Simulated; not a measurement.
# C2H3O (vinyloxy radical) at UPBE0/aug-cc-pVDZ

Aim: the electronic atomisation energy of C2H3O (vinyloxy radical) at UPBE0/aug-cc-pVDZ, from 4 runs. 

The results are computed with an electronic-structure code.

33 further runs of the same task are left out: 33 set aside as unsound or not needed. Runs told in other sessions of the task aren't counted.

## Step 1: The molecule

C2H3O: 6 atoms, total charge 0, spin state doublet. As SMILES, `C=C[O]`. The coordinates come from a PBE0-D4/def2-TZVP relaxation.

Bond lengths: C1–C2 1.420 Å, C2–O3 1.226 Å, C1–H4 1.083 Å, C1–H5 1.083 Å, C2–H6 1.106 Å. Angles: C1–C2–O3 123.0°, C1–C2–H6 116.8°, O3–C2–H6 120.2°, C2–C1–H4 119.3°, C2–C1–H5 121.1°, H4–C1–H5 119.6°.

## Step 2: A single-point energy at UPBE0/aug-cc-pVDZ

Contents of molecule.yaml:

```yaml
basis:
  gaussian:
    orbitals: aug-cc-pVDZ
crystal:
  periodic: [false, false, false]
  atoms:
    - {symbol: C, position_ang: [-0.535600, 0.055800, -0.481000]}
    - {symbol: C, position_ang: [0.531200, -0.055700, 0.450000]}
    - {symbol: O, position_ang: [0.984900, -1.132800, 0.821000]}
    - {symbol: H, position_ang: [-0.977900, -0.844800, -0.889800]}
    - {symbol: H, position_ang: [-0.912600, 1.024000, -0.787600]}
    - {symbol: H, position_ang: [0.952100, 0.889600, 0.841100]}
magnetization:
  spin_polarized: true
  initial_magnetization: 1
hamiltonian:
  xc: pbe0
accuracy: high
output: {orbitals: {seedname: orbitals}}
```

On the command line:

```sh
$ dft run molecule.yaml --threads 1 --pin off --max-ram 2610MiB --events-out events.jsonl --progress --plain --runs-dir runs
```

The log of the run:

```text
Warning: RAYON_NUM_THREADS=1 ignored (pool sized by the plan → 1); use --threads N
Functional definition: PBE0
  name "PBE0"
  parameter a = 0.25
  parameter kappa = 0.804
  parameter beta = 0.06672455060314922
  exchange = (1 - a)*pbe_x(kappa = kappa, mu = beta*pi^2/3) + a*exact_x
  correlation = pbe_c(beta = beta)
1866 factors; integrals over basis functions are off by at most 2.9e-9 eV
mean field evaluation 1: about -4159.7491 eV, gradient 2.9e1 eV
mean field evaluation 2: about -4157.0468 eV, gradient 4.0e1 eV
mean field evaluation 4: about -4163.6908 eV, gradient 1.7e0 eV
mean field evaluation 8: about -4163.8037 eV, gradient 2.5e-1 eV
mean field evaluation 16: about -4163.8046 eV, gradient 1.1e-3 eV
mean field evaluation 32: about -4163.8046 eV, gradient 6.4e-8 eV
mean field -4163.80462051 eV, -153.0169974755 hartree, gradient 6.4e-8 eV, S^2 0.771422; 2 other end points of the search recorded, 0 dependent functions left out
reference -4163.80462587 eV, -153.0169976725 hartree; 12, 11 occupied and 84, 85 virtual orbitals, 1866 factors
Total energy: -4163.80462587 eV, -153.0169976725 hartree
```

It took 10 s on 1 thread of Arm Neoverse V2, shared host; peak memory 0.33 GiB.

## Step 3: The C atom, same level

Contents of input.yaml:

```yaml
crystal:
  periodic: [false, false, false]
  atoms:
    - {symbol: C, position_ang: [0.000000, 0.000000, 0.000000]}
basis:
  gaussian:
    orbitals: aug-cc-pVDZ
magnetization:
  spin_polarized: true
  initial_magnetization: 2
hamiltonian:
  xc: pbe0
accuracy: high
```

On the command line:

```sh
$ dft run input.yaml --threads 1 --pin off --max-ram 2610MiB --events-out events.jsonl --progress --plain --runs-dir runs
```

The log of the run:

```text
Warning: RAYON_NUM_THREADS=1 ignored (pool sized by the plan → 1); use --threads N
Functional definition: PBE0
  name "PBE0"
  parameter a = 0.25
  parameter kappa = 0.804
  parameter beta = 0.06672455060314922
  exchange = (1 - a)*pbe_x(kappa = kappa, mu = beta*pi^2/3) + a*exact_x
  correlation = pbe_c(beta = beta)
195 factors; integrals over basis functions are off by at most 2.5e-9 eV
mean field evaluation 1: about -1028.4839 eV, gradient 4.4e0 eV
mean field evaluation 2: about -1028.5962 eV, gradient 1.4e0 eV
mean field evaluation 4: about -1028.6108 eV, gradient 2.8e-1 eV
mean field evaluation 8: about -1028.6114 eV, gradient 3.7e-5 eV
mean field -1028.61138615 eV, -37.8007712231 hartree, gradient 4.2e-9 eV, S^2 2.003645; 0 other end points of the search recorded, 0 dependent functions left out
reference -1028.61138906 eV, -37.8007713300 hartree; 4, 2 occupied and 19, 21 virtual orbitals, 195 factors
Total energy: -1028.61138906 eV, -37.8007713300 hartree
```

Run time: 0.32 s. Hardware: 1 thread of Arm Neoverse V2, shared host.

## Step 4: The H atom at the same level

Contents of job.yaml:

```yaml
basis:
  gaussian:
    orbitals: aug-cc-pVDZ
crystal:
  periodic: [false, false, false]
  atoms:
    - {symbol: H, position_ang: [0.000000, 0.000000, 0.000000]}
hamiltonian:
  xc: {name: PBE0}
magnetization:
  spin_polarized: true
  initial_magnetization: 1
accuracy: high
```

Run the same way, it converges to -0.50065 Eh (log not shown).

## Step 5: The O atom, same level

Contents of molecule.yaml:

```yaml
crystal:
  periodic: [false, false, false]
  atoms:
    - {symbol: O, position_ang: [0.000000, 0.000000, 0.000000]}
basis:
  gaussian: {orbitals: aug-cc-pVDZ}
magnetization: {spin_polarized: true, initial_magnetization: 2}
hamiltonian: {xc: {name: PBE0}}
accuracy: high
```

Run the same way, it converges to -75.00022 Eh (log not shown).

## Step 6: Results

At UPBE0/aug-cc-pVDZ:

| quantity | value |
| --- | --- |
| molecule: total energy | -153.01700 Eh |
| molecule: HOMO energy (highest over α and β) | -7.59 eV |
| molecule: LUMO energy (lowest over α and β) | -3.63 eV |
| molecule: ⟨S²⟩ | 0.771 |
| C atom: total energy | -37.80077 Eh |
| C atom: ⟨S²⟩ | 2.004 |
| H atom: total energy | -0.50065 Eh |
| H atom: ⟨S²⟩ | 0.750 |
| O atom: total energy | -75.00022 Eh |
| O atom: ⟨S²⟩ | 2.004 |
| electronic atomisation energy | 24.852 eV |

**Reading.** Taking the molecule apart into free atoms costs 24.85 eV (573 kcal/mol), before zero-point energy and without spin-orbit coupling.
